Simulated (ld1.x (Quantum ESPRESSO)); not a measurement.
# Pseudopotential generation for cobalt: PAW, LDA (PW92), part 2 of 2

Task: generate the file, and judge it by its errors in other configurations, its logarithmic derivatives, its ghosts and its cutoff.

ld1.x (Quantum ESPRESSO) 7.5; LDA (PW92), scalar-relativistic. The steps go on from the part before.

### Step 3. Configuration tests

Contents of Co.test.in:

```
 &input
   title='Co', zed=27., rel=1, dft='PW', iswitch=2,
   config='[Ar] 3d7 4s2 4p0'
 /
 &test
   file_pseudo='Co.UPF', nconf=10,
   configts(1)='3s2 3p6 3d7 4s2 4p0',
   configts(2)='3s2 3p6 3d7 4s1 4p0',
   configts(3)='3s2 3p6 3d7 4s0 4p0',
   configts(4)='3s2 3p6 3d6 4s0 4p0',
   configts(5)='3s2 3p5 3d7 4s2 4p0',
   configts(6)='3s2 3p6 3d5 4s0 4p0',
   configts(7)='3s2 3p6 3d6 4s2 4p1',
   configts(8)='3s2 3p6 3d7 4s1.5 4p0',
   configts(9)='3s2 3p6 3d7 4s2 4p0', lsdts(9)=1,
   configts(10)='3s2 3p6 3d7 4s1 4p0', lsdts(10)=1
 /
```

Run with:

```sh
$ ld1.x < Co.test.in > Co.test.out
```

Co.test.out, the pseudopotential blocks:

```text
     ---------------------- Testing the pseudopotential ----------------------

     Co
     scalar relativistic calculation

     atomic number is 27.00   valence charge is 17.00
     dft =SLA  PW   NOGX NOGC   lsd =0 sic =0 latt =0  beta=0.20 tr2=1.0E-14
     mesh =1193 r(mesh) =  99.89935 xmin = -7.00 dx = 0.01250

     n l     nl             e AE (Ry)        e PS (Ry)    De AE-PS (Ry)
     1 0     3S   1( 2.00)       -7.48751       -7.48747       -0.00004
     2 1     3P   1( 6.00)       -4.81530       -4.81524       -0.00006
     3 2     3D   1( 7.00)       -0.62189       -0.62184       -0.00005
     2 0     4S   1( 2.00)       -0.41701       -0.41701       -0.00000
     3 1     4P   1( 0.00)       -0.10190       -0.10189       -0.00001

     eps = 8.5E-16  iter =  9

     Etot =   -2781.554957 Ry,   -1390.777478 Ha,  -37844.983144 eV
     Etotps =  -371.314048 Ry,    -185.657024 Ha,   -5051.984991 eV

     Ekin =     328.759542 Ry,     164.379771 Ha,    4473.001446 eV
     Encl =    -837.469973 Ry,    -418.734987 Ha,  -11394.359457 eV
     Ehrt =     251.193938 Ry,     125.596969 Ha,    3417.667633 eV
     Ecxc =    -113.797555 Ry,     -56.898778 Ha,   -1548.294614 eV
     (Ecc =      -0.001876 Ry,      -0.000938 Ha,      -0.025527 eV)

     ---------------------- End of pseudopotential test ----------------------

     ---------------------- Testing the pseudopotential ----------------------

     Co
     scalar relativistic calculation

     atomic number is 27.00   valence charge is 17.00
     dft =SLA  PW   NOGX NOGC   lsd =0 sic =0 latt =0  beta=0.20 tr2=1.0E-14
     mesh =1193 r(mesh) =  99.89935 xmin = -7.00 dx = 0.01250

     n l     nl             e AE (Ry)        e PS (Ry)    De AE-PS (Ry)
     1 0     3S   1( 2.00)       -8.14171       -8.14237        0.00067
     2 1     3P   1( 6.00)       -5.47023       -5.47146        0.00123
     3 2     3D   1( 7.00)       -1.27061       -1.27125        0.00064
     2 0     4S   1( 1.00)       -0.96085       -0.96032       -0.00054
     3 1     4P   1( 0.00)       -0.56409       -0.56415        0.00006

     eps = 2.3E-16  iter = 12

     Etot =   -2780.872242 Ry,   -1390.436121 Ha,  -37835.694338 eV
     Etotps =  -370.631483 Ry,    -185.315742 Ha,   -5042.698222 eV
     dEtot_ae =       0.682715 Ry
     dEtot_ps =       0.682565 Ry,   Delta E=       0.000150 Ry

     Ekin =     327.243205 Ry,     163.621602 Ha,    4452.370623 eV
     Encl =    -824.979569 Ry,    -412.489784 Ha,  -11224.418848 eV
     Ehrt =     240.472302 Ry,     120.236151 Ha,    3271.792347 eV
     Ecxc =    -113.367421 Ry,     -56.683711 Ha,   -1542.442345 eV
     (Ecc =      -0.001876 Ry,      -0.000938 Ha,      -0.025527 eV)

     ---------------------- End of pseudopotential test ----------------------

     ---------------------- Testing the pseudopotential ----------------------

     Co
     scalar relativistic calculation

     atomic number is 27.00   valence charge is 17.00
     dft =SLA  PW   NOGX NOGC   lsd =0 sic =0 latt =0  beta=0.20 tr2=1.0E-14
     mesh =1193 r(mesh) =  99.89935 xmin = -7.00 dx = 0.01250

     n l     nl             e AE (Ry)        e PS (Ry)    De AE-PS (Ry)
     1 0     3S   1( 2.00)       -8.89598       -8.89748        0.00150
     2 1     3P   1( 6.00)       -6.22492       -6.22790        0.00298
     3 2     3D   1( 7.00)       -2.01353       -2.01498        0.00145
     2 0     4S   1( 0.00)       -1.55146       -1.54929       -0.00217
     3 1     4P   1( 0.00)       -1.08031       -1.08030       -0.00002

     eps = 9.1E-16  iter = 12

     Etot =   -2779.617021 Ry,   -1389.808511 Ha,  -37818.616190 eV
     Etotps =  -369.377353 Ry,    -184.688676 Ha,   -5025.634907 eV
     dEtot_ae =       1.937935 Ry
     dEtot_ps =       1.936695 Ry,   Delta E=       0.001240 Ry

     Ekin =     324.693715 Ry,     162.346857 Ha,    4417.683044 eV
     Encl =    -809.964959 Ry,    -404.982479 Ha,  -11020.134672 eV
     Ehrt =     228.800087 Ry,     114.400044 Ha,    3112.983771 eV
     Ecxc =    -112.906196 Ry,     -56.453098 Ha,   -1536.167050 eV
     (Ecc =      -0.001876 Ry,      -0.000938 Ha,      -0.025527 eV)

     ---------------------- End of pseudopotential test ----------------------

     ---------------------- Testing the pseudopotential ----------------------

     Co
     scalar relativistic calculation

     atomic number is 27.00   valence charge is 17.00
     dft =SLA  PW   NOGX NOGC   lsd =0 sic =0 latt =0  beta=0.20 tr2=1.0E-14
     mesh =1193 r(mesh) =  99.89935 xmin = -7.00 dx = 0.01250

     n l     nl             e AE (Ry)        e PS (Ry)    De AE-PS (Ry)
     1 0     3S   1( 2.00)      -10.30950      -10.30973        0.00022
     2 1     3P   1( 6.00)       -7.62171       -7.62206        0.00036
     3 2     3D   1( 6.00)       -3.34281       -3.34304        0.00022
     2 0     4S   1( 0.00)       -2.38535       -2.38488       -0.00047
     3 1     4P   1( 0.00)       -1.81814       -1.82350        0.00536  !

     eps = 7.3E-15  iter = 15

     Etot =   -2776.956855 Ry,   -1388.478427 Ha,  -37782.422782 eV
     Etotps =  -366.715881 Ry,    -183.357941 Ha,   -4989.423742 eV
     dEtot_ae =       4.598102 Ry
     dEtot_ps =       4.598167 Ry,   Delta E=      -0.000065 Ry

     Ekin =     324.035094 Ry,     162.017547 Ha,    4408.722055 eV
     Encl =    -787.660893 Ry,    -393.830446 Ha,  -10716.672393 eV
     Ehrt =     208.597231 Ry,     104.298616 Ha,    2838.109913 eV
     Ecxc =    -111.687314 Ry,     -55.843657 Ha,   -1519.583316 eV
     (Ecc =      -0.001876 Ry,      -0.000938 Ha,      -0.025527 eV)

     ---------------------- End of pseudopotential test ----------------------

     ---------------------- Testing the pseudopotential ----------------------

     Co
     scalar relativistic calculation

     atomic number is 27.00   valence charge is 17.00
     dft =SLA  PW   NOGX NOGC   lsd =0 sic =0 latt =0  beta=0.20 tr2=1.0E-14
     mesh =1193 r(mesh) =  99.89935 xmin = -7.00 dx = 0.01250

     n l     nl             e AE (Ry)        e PS (Ry)    De AE-PS (Ry)
     1 0     3S   1( 2.00)       -8.71261       -8.70942       -0.00319
     2 1     3P   1( 5.00)       -6.02568       -6.02052       -0.00516  !
     3 2     3D   1( 7.00)       -1.75506       -1.75006       -0.00500  !
     2 0     4S   1( 2.00)       -1.09514       -1.09677        0.00164
     3 1     4P   1( 0.00)       -0.65312       -0.65363        0.00051

     eps = 6.5E-15  iter = 15

     Etot =   -2776.158269 Ry,   -1388.079134 Ha,  -37771.557469 eV
     Etotps =  -365.918038 Ry,    -182.959019 Ha,   -4978.568530 eV
     dEtot_ae =       5.396688 Ry
     dEtot_ps =       5.396010 Ry,   Delta E=       0.000677 Ry

     Ekin =     324.670016 Ry,     162.335008 Ha,    4417.360610 eV
     Encl =    -810.586865 Ry,    -405.293433 Ha,  -11028.596138 eV
     Ehrt =     232.492390 Ry,     116.246195 Ha,    3163.220108 eV
     Ecxc =    -112.493579 Ry,     -56.246789 Ha,   -1530.553110 eV
     (Ecc =      -0.001876 Ry,      -0.000938 Ha,      -0.025527 eV)

     ---------------------- End of pseudopotential test ----------------------

     ---------------------- Testing the pseudopotential ----------------------

     Co
     scalar relativistic calculation

     atomic number is 27.00   valence charge is 17.00
     dft =SLA  PW   NOGX NOGC   lsd =0 sic =0 latt =0  beta=0.20 tr2=1.0E-14
     mesh =1193 r(mesh) =  99.89935 xmin = -7.00 dx = 0.01250

     n l     nl             e AE (Ry)        e PS (Ry)    De AE-PS (Ry)
     1 0     3S   1( 2.00)      -11.91591      -11.91159       -0.00432
     2 1     3P   1( 6.00)       -9.20745       -9.20041       -0.00704  !
     3 2     3D   1( 5.00)       -4.86972       -4.86289       -0.00684  !
     2 0     4S   1( 0.00)       -3.32161       -3.32530        0.00369
     3 1     4P   1( 0.00)       -2.66852       -2.69199        0.02347  !

     eps = 5.5E-15  iter = 20

     Etot =   -2772.866020 Ry,   -1386.433010 Ha,  -37726.764142 eV
     Etotps =  -362.627505 Ry,    -181.313753 Ha,   -4933.798556 eV
     dEtot_ae =       8.688936 Ry
     dEtot_ps =       8.686543 Ry,   Delta E=       0.002394 Ry

     Ekin =     323.034662 Ry,     161.517331 Ha,    4395.110480 eV
     Encl =    -762.526119 Ry,    -381.263060 Ha,  -10374.696376 eV
     Ehrt =     187.110239 Ry,      93.555120 Ha,    2545.764497 eV
     Ecxc =    -110.246288 Ry,     -55.123144 Ha,   -1499.977156 eV
     (Ecc =      -0.001876 Ry,      -0.000938 Ha,      -0.025527 eV)

     ---------------------- End of pseudopotential test ----------------------

     ---------------------- Testing the pseudopotential ----------------------

     Co
     scalar relativistic calculation

     atomic number is 27.00   valence charge is 17.00
     dft =SLA  PW   NOGX NOGC   lsd =0 sic =0 latt =0  beta=0.20 tr2=1.0E-14
     mesh =1193 r(mesh) =  99.89935 xmin = -7.00 dx = 0.01250

     n l     nl             e AE (Ry)        e PS (Ry)    De AE-PS (Ry)
     1 0     3S   1( 2.00)       -8.06936       -8.06447       -0.00490
     2 1     3P   1( 6.00)       -5.38370       -5.37743       -0.00627  !
     3 2     3D   1( 6.00)       -1.13313       -1.12814       -0.00499
     2 0     4S   1( 2.00)       -0.58518       -0.58567        0.00049
     3 1     4P   1( 1.00)       -0.20212       -0.20199       -0.00013

     eps = 2.9E-15  iter = 17

     Etot =   -2780.836020 Ry,   -1390.418010 Ha,  -37835.201514 eV
     Etotps =  -370.596877 Ry,    -185.298439 Ha,   -5042.227387 eV
     dEtot_ae =       0.718936 Ry
     dEtot_ps =       0.717171 Ry,   Delta E=       0.001766 Ry

     Ekin =     330.220902 Ry,     165.110451 Ha,    4492.884249 eV
     Encl =    -830.417291 Ry,    -415.208645 Ha,  -11298.402820 eV
     Ehrt =     242.770529 Ry,     121.385265 Ha,    3303.061322 eV
     Ecxc =    -113.171018 Ry,     -56.585509 Ha,   -1539.770139 eV
     (Ecc =      -0.001876 Ry,      -0.000938 Ha,      -0.025527 eV)

     ---------------------- End of pseudopotential test ----------------------

     ---------------------- Testing the pseudopotential ----------------------

     Co
     scalar relativistic calculation

     atomic number is 27.00   valence charge is 17.00
     dft =SLA  PW   NOGX NOGC   lsd =0 sic =0 latt =0  beta=0.20 tr2=1.0E-14
     mesh =1193 r(mesh) =  99.89935 xmin = -7.00 dx = 0.01250

     n l     nl             e AE (Ry)        e PS (Ry)    De AE-PS (Ry)
     1 0     3S   1( 2.00)       -7.80004       -7.80033        0.00029
     2 1     3P   1( 6.00)       -5.12822       -5.12875        0.00052
     3 2     3D   1( 7.00)       -0.93233       -0.93260        0.00027
     2 0     4S   1( 1.50)       -0.67971       -0.67953       -0.00018
     3 1     4P   1( 0.00)       -0.32115       -0.32119        0.00003

     eps = 3.0E-15  iter = 10

     Etot =   -2781.281690 Ry,   -1390.640845 Ha,  -37841.265165 eV
     Etotps =  -371.040794 Ry,    -185.520397 Ha,   -5048.267181 eV
     dEtot_ae =       0.273266 Ry
     dEtot_ps =       0.273254 Ry,   Delta E=       0.000012 Ry

     Ekin =     328.124860 Ry,     164.062430 Ha,    4464.366157 eV
     Encl =    -831.570437 Ry,    -415.785218 Ha,  -11314.092171 eV
     Ehrt =     245.995170 Ry,     122.997585 Ha,    3346.934796 eV
     Ecxc =    -113.590388 Ry,     -56.795194 Ha,   -1545.475963 eV
     (Ecc =      -0.001876 Ry,      -0.000938 Ha,      -0.025527 eV)

     ---------------------- End of pseudopotential test ----------------------

     ---------------------- Testing the pseudopotential ----------------------

     Co
     scalar relativistic calculation

     atomic number is 27.00   valence charge is 17.00
     dft =SLA  PW   NOGX NOGC   lsd =1 sic =0 latt =0  beta=0.20 tr2=1.0E-14
     mesh =1193 r(mesh) =  99.89935 xmin = -7.00 dx = 0.01250

     n l     nl             e AE (Ry)        e PS (Ry)    De AE-PS (Ry)
     1 0     3S   1( 1.00)       -7.58344       -7.58389        0.00045
     2 1     3P   1( 3.00)       -4.90894       -4.90950        0.00057
     3 2     3D   1( 5.00)       -0.70581       -0.70600        0.00019
     2 0     4S   1( 1.00)       -0.43535       -0.43525       -0.00010
     3 1     4P   1( 0.00)       -0.10885       -0.10889        0.00003
     1 0     3S   2( 1.00)       -7.34833       -7.34848        0.00016
     2 1     3P   2( 3.00)       -4.68011       -4.68055        0.00044
     3 2     3D   2( 2.00)       -0.50489       -0.50526        0.00036
     2 0     4S   2( 1.00)       -0.39574       -0.39562       -0.00013
     3 1     4P   2( 0.00)       -0.09521       -0.09527        0.00006

     eps = 5.8E-15  iter = 12

     Etot =   -2781.705800 Ry,   -1390.852900 Ha,  -37847.035468 eV
     Etotps =  -371.464735 Ry,    -185.732367 Ha,   -5054.035187 eV
     dEtot_ae =      -0.150843 Ry
     dEtot_ps =      -0.150687 Ry,   Delta E=      -0.000156 Ry

     Ekin =     328.618092 Ry,     164.309046 Ha,    4471.076910 eV
     Encl =    -837.509387 Ry,    -418.754694 Ha,  -11394.895709 eV
     Ehrt =     251.399188 Ry,     125.699594 Ha,    3420.460200 eV
     Ecxc =    -113.972627 Ry,     -56.986314 Ha,   -1550.676588 eV
     (Ecc =      -0.001876 Ry,      -0.000938 Ha,      -0.025527 eV)

     ---------------------- End of pseudopotential test ----------------------

     ---------------------- Testing the pseudopotential ----------------------

     Co
     scalar relativistic calculation

     atomic number is 27.00   valence charge is 17.00
     dft =SLA  PW   NOGX NOGC   lsd =1 sic =0 latt =0  beta=0.20 tr2=1.0E-14
     mesh =1193 r(mesh) =  99.89935 xmin = -7.00 dx = 0.01250

     n l     nl             e AE (Ry)        e PS (Ry)    De AE-PS (Ry)
     1 0     3S   1( 1.00)       -8.23148       -8.23273        0.00125
     2 1     3P   1( 3.00)       -5.55828       -5.56003        0.00175
     3 2     3D   1( 5.00)       -1.35445       -1.35524        0.00080
     2 0     4S   1( 1.00)       -1.00679       -1.00615       -0.00064
     3 1     4P   1( 0.00)       -0.59753       -0.59762        0.00009
     1 0     3S   2( 1.00)       -7.99243       -7.99289        0.00047
     2 1     3P   2( 3.00)       -5.32378       -5.32520        0.00142
     3 2     3D   2( 2.00)       -1.13250       -1.13333        0.00083
     2 0     4S   2( 0.00)       -0.88033       -0.87960       -0.00073
     3 1     4P   2( 0.00)       -0.50376       -0.50378        0.00002

     eps = 4.5E-15  iter = 14

     Etot =   -2781.069191 Ry,   -1390.534596 Ha,  -37838.373973 eV
     Etotps =  -370.828434 Ry,    -185.414217 Ha,   -5045.377880 eV
     dEtot_ae =       0.485765 Ry
     dEtot_ps =       0.485614 Ry,   Delta E=       0.000151 Ry

     Ekin =     327.261332 Ry,     163.630666 Ha,    4452.617260 eV
     Encl =    -825.302100 Ry,    -412.651050 Ha,  -11228.807105 eV
     Ehrt =     240.806797 Ry,     120.403398 Ha,    3276.343380 eV
     Ecxc =    -113.594464 Ry,     -56.797232 Ha,   -1545.531416 eV
     (Ecc =      -0.001876 Ry,      -0.000938 Ha,      -0.025527 eV)

     ---------------------- End of pseudopotential test ----------------------
```

Energies count from the reference configuration 3s2 3p6 3d7 4s2 4p0; the error is all-electron less pseudo. Spin-polarised rows fill open shells by Hund's rule and count from the unpolarised reference.

| valence configuration | charge | ΔE all-electron (eV) | error AE − PS (meV) |
| --- | --- | --- | --- |
| 3s2 3p6 3d7 4s1 4p0 | +1 | 9.289 | +2.0 |
| 3s2 3p6 3d7 4s0 4p0 | +2 | 26.367 | +17 |
| 3s2 3p6 3d6 4s0 4p0 | +3 | 62.560 | -0.9 |
| 3s2 3p5 3d7 4s2 4p0 | +1 | 73.426 | +9.2 |
| 3s2 3p6 3d5 4s0 4p0 | +4 | 118.219 | +33 |
| 3s2 3p6 3d6 4s2 4p1 | 0 | 9.782 | +24 |
| 3s2 3p6 3d7 4s1.5 4p0 | +0.5 | 3.718 | +0.2 |
| 3s2 3p6 3d7 4s2 4p0 (spin-polarised) | 0 | -2.052 | -2.1 |
| 3s2 3p6 3d7 4s1 4p0 (spin-polarised) | +1 | 6.609 | +2.1 |

### Step 4. Scattering by logarithmic derivatives

Taken from the files of the generation run. The phase is arctan(r·u′/u) with u = r·R, unwrapped, with energies in Ry. A pole is an energy at which the radial function vanishes at the test radius. The pseudo phase is shifted by a multiple of π to meet the all-electron one at the reference energy. Levels narrower than the energy grid can be missing from the poles. Left out: p, where the overlap operator is not positive , so their phases aren't trusted. The last column is the largest difference on the grid between −1 and +1 Ry.

```tsv
channel	radius (bohr)	reference (Ry)	poles AE	poles PS	window around the reference with phases within 0.05 rad (Ry)	largest difference near zero (rad)
s	1.51	-0.42	-6.98	-6.98	the whole range	0.000
d	1.51	-0.62	0.54	0.53	the whole range	0.002
```

Phases (rad) along the scan:

```csv
E (Ry),d AE,d PS,s AE,s PS
-9.00,1.349,1.346,1.162,1.163
-8.52,1.342,1.340,1.018,1.018
-8.04,1.335,1.332,0.394,0.394
-7.56,1.327,1.324,-1.200,-1.200
-7.08,1.319,1.315,-1.540,-1.540
-6.60,1.309,1.306,-1.646,-1.646
-6.12,1.297,1.294,-1.700,-1.700
-5.64,1.284,1.281,-1.736,-1.736
-5.16,1.269,1.266,-1.764,-1.764
-4.68,1.250,1.247,-1.788,-1.788
-4.20,1.228,1.224,-1.810,-1.810
-3.72,1.199,1.195,-1.832,-1.831
-3.24,1.159,1.155,-1.854,-1.854
-2.76,1.103,1.099,-1.878,-1.878
-2.28,1.013,1.009,-1.904,-1.904
-1.80,0.844,0.839,-1.934,-1.934
-1.32,0.439,0.434,-1.969,-1.969
-0.84,-0.499,-0.500,-2.011,-2.011
-0.36,-1.189,-1.189,-2.061,-2.061
0.12,-1.455,-1.456,-2.125,-2.125
0.60,-1.585,-1.586,-2.208,-2.208
1.08,-1.666,-1.667,-2.319,-2.318
1.56,-1.726,-1.727,-2.471,-2.470
2.04,-1.776,-1.778,-2.681,-2.678
2.52,-1.824,-1.825,-2.960,-2.955
3.00,-1.873,-1.874,-3.289,-3.281
3.48,-1.928,-1.928,-3.607,-3.598
3.96,-1.992,-1.992,-3.865,-3.855
4.44,-2.072,-2.072,-4.054,-4.045
4.92,-2.178,-2.180,-4.191,-4.183
```

### Step 5. Cutoff and ghost test in a Bessel basis

A separate test, outside the generator: the pseudo-atom's Hamiltonian at the reference potential is diagonalised in spherical Bessel functions j_l(qr) that vanish at 20 bohr, with q² up to the cutoff.

No cutoffs are read. The overlap operator is not positive in p (lowest eigenvalue -1.433), so the test is not defined there. The ghost test is not conclusive.

### Step 6. What came out

The summary covers parts 1 to 2.

| quantity | value |
| --- | --- |
| cutoffs | not determined |
| bound ghosts | not determined |
| largest test error (AE − PS), unpolarised tests | +33 meV, for 3s2 3p6 3d5 4s0 4p0 |
| largest phase difference near zero energy, channels read | 0.002 rad |
| lowest eigenvalue of the overlap (Bessel basis) | -1.433 (p) |

What this shows: The overlap operator is not positive definite in p, so a plane-wave run would break down once the basis is large enough. By total energies transferability is fair: the largest error is 33 meV on 118.2 eV, for 3s2 3p6 3d5 4s0 4p0. That test lies far up in energy; among those under 40 eV, nearer to bonding, the largest error is 24 meV. No cutoffs are read. Ghosts could not be judged. Near zero energy the phases of the channels with partial waves that could be evaluated agree within 0.002 rad. All of this concerns the isolated atom, not yet a solid.

Timing: the calculation behind this needed 2.4 s on one thread (processor not recorded).
